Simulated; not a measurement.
**SnPtSe3: one candidate of a structure search**

Where does this trial cell of SnPtSe3 go when cell and atoms are let free?

Method: DFT PBE, scalar-relativistic, plane waves, PAW.

### 1 The starting structure

It takes space group P4/mmm (No. 123, tetragonal). The conventional cell has a = 5.647 Å, b = 5.647 Å, c = 4.616 Å, α = 90.00°, β = 90.00°, γ = 90.00°. Sn (site symmetry 4/mmm) has 6 Se at 2.31 to 2.82 Å as nearest neighbours. Pt (site symmetry 4/mmm) is surrounded by 12 Se at 3.65 to 3.99 Å. Around Se (site symmetry 4/mmm) lie 2 Sn at 2.31 Å. Around Se (site symmetry mmm) lie 2 Sn at 2.82 Å and 4 Pt at 3.65 Å.

As a file:

```
Sn Pt Se
1.0
     5.64680    0.00000    0.00000
     0.00000    5.64680    0.00000
     0.00000    0.00000    4.61558
Sn Pt Se
1 1 3
Direct
  0.50000 0.50000 0.00000
  0.00000 0.00000 0.50000
  0.50000 0.50000 0.50000
  0.00000 0.50000 0.00000
  0.50000 0.00000 0.00000
```

A structure generator made this guess: random cell by space group and Wyckoff sites (P4/mmm, No. 123). The dimensions are guesses.

### 2 Probe: one point on a coarse mesh

Contents of input.yaml:

```yaml
crystal:
  lattice:
    - [5.64680386, 0.0, 0.0]
    - [0.0, 5.64680386, 0.0]
    - [0.0, 0.0, 4.61557584]
  atoms:
    - { symbol: Sn, position: [0.5, 0.5, 0.0] }
    - { symbol: Pt, position: [0.0, 0.0, 0.5] }
    - { symbol: Se, position: [0.5, 0.5, 0.5] }
    - { symbol: Se, position: [0.0, 0.5, 0.0] }
    - { symbol: Se, position: [0.5, 0.0, 0.0] }
basis:
  ecutwfc: 420
kpoints:
  mp_grid: { grid: [4, 4, 4] }
hamiltonian:
  xc: pbe
scf:
  occupations: { method: gaussian, width: 0.1 }
  lower_state_search: "off"
output:
  forces: true
  stress: true
  eigenvalues: true
```

The run is started by

```bash
dft run input.yaml --threads 1 --pin off --max-ram 2560MiB --backend cpu --events-out ev --progress --plain --runs-dir out
```

The program printed (excerpt; [...] marks lines left out):

```text
[...]
SCF converged after 8 iterations
Free energy (F): -34948.213018 eV
[...]
E sigma→0 (E₀):  -34948.193216 eV
Entropy (-TS):   -0.039603 eV (-7.921 meV/atom)
Fermi energy:    6.621257 eV
[...]
--- Forces (eV/Å), atoms counted from 1 ---
  atom   1  Sn     0.00000000     0.00000000     0.00000000
  atom   2  Pt    -0.00000000    -0.00000000     0.00000000
  atom   3  Se     0.00000000     0.00000000     0.00000000
  atom   4  Se     0.00000000     0.00000000     0.00000000
  atom   5  Se     0.00000000    -0.00000000     0.00000000
[...]
--- Stress (GPa, compression-positive) ---
       -5.307273       0.000000       0.000000
        0.000000      -5.307273       0.000000
        0.000000       0.000000      15.336051
  P = ⅓ Tr σ = 1.5738 GPa (15.738 kbar)
--- Band table (eV; the first three rows and the last of 18) ---
[...]
```

It took 6.8 s on 1 thread of Intel Xeon Platinum 8259CL at 2.50GHz (Skylake/Cascade Lake), shared host; peak memory 0.51 GiB.

Read-out: pressure 1.6 GPa, largest force 0.00 eV/Å, gap on this mesh none (metal). A guess like this is first relaxed loosely on the coarse mesh.

### 3 Spin check on a coarse mesh

input.yaml: that of step 2 with these lines changed.

```diff
@@ -7,3 +7,3 @@
     - { symbol: Sn, position: [0.5, 0.5, 0.0] }
-    - { symbol: Pt, position: [0.0, 0.0, 0.5] }
+    - { symbol: Pt, position: [0.0, 0.0, 0.5], spin: 1.0 }
     - { symbol: Se, position: [0.5, 0.5, 0.5] }
@@ -24 +24,4 @@
   eigenvalues: true
+  populations: true
+magnetization:
+  spin_polarized: true
```

The run is started by

```bash
dft run input.yaml --threads 1 --pin off --max-ram 2560MiB --backend cpu --events-out ev --progress --plain --runs-dir out
```

The program printed (excerpt; [...] marks lines left out):

```text
[...]
SCF converged after 20 iterations
Magnetization: 1.7809 μB (40.8905 up, 39.1095 down)
Absolute magnetization: 1.8126 μB (∫|ρ↑−ρ↓|, with the PAW one-centre terms)
Spin contamination: 0.0145 ħ² per cell (⟨S²⟩ above its minimum at these occupations)
[...]
        0.000000      -4.865972       0.000000
        0.000000       0.000000      15.471988
  P = ⅓ Tr σ = 1.9133 GPa (19.133 kbar)
--- Band table (eV; the first three rows and the last of 36) ---
[...]
--- Löwdin populations: 5 sites ---
  site symbol       q [e]    m [muB]
     0     Sn     13.2828    -0.0207
     1     Pt     17.8077     0.7594
     2     Se     16.1989     0.1466
     3     Se     16.2373     0.4480
     4     Se     16.2373     0.4480
  spilling = 0.002950 (of n_electrons = 80.000000)
```

It took 27 s on 1 thread of Intel Xeon Platinum 8259CL at 2.50GHz (Skylake/Cascade Lake), shared host; peak memory 0.6 GiB.

Site by site:

| atom | moment in the atom's sphere (μB) | Löwdin electrons |
| --- | --- | --- |
| Sn1 | 0.00 | 13.28 |
| Pt2 | 0.79 | 17.81 |
| Se3 | 0.08 | 16.20 |
| Se4 | 0.31 | 16.24 |
| Se5 | 0.31 | 16.24 |

The Löwdin counts miss 0.24 of the 80 electrons, which the atomic orbitals do not span, so they are no charges.

The same cell is solved with trial moments on Pt. The largest site moment that stays is 0.79 μB and the cell's total 1.78 μB. 

(Continued in part 2 of 3.)
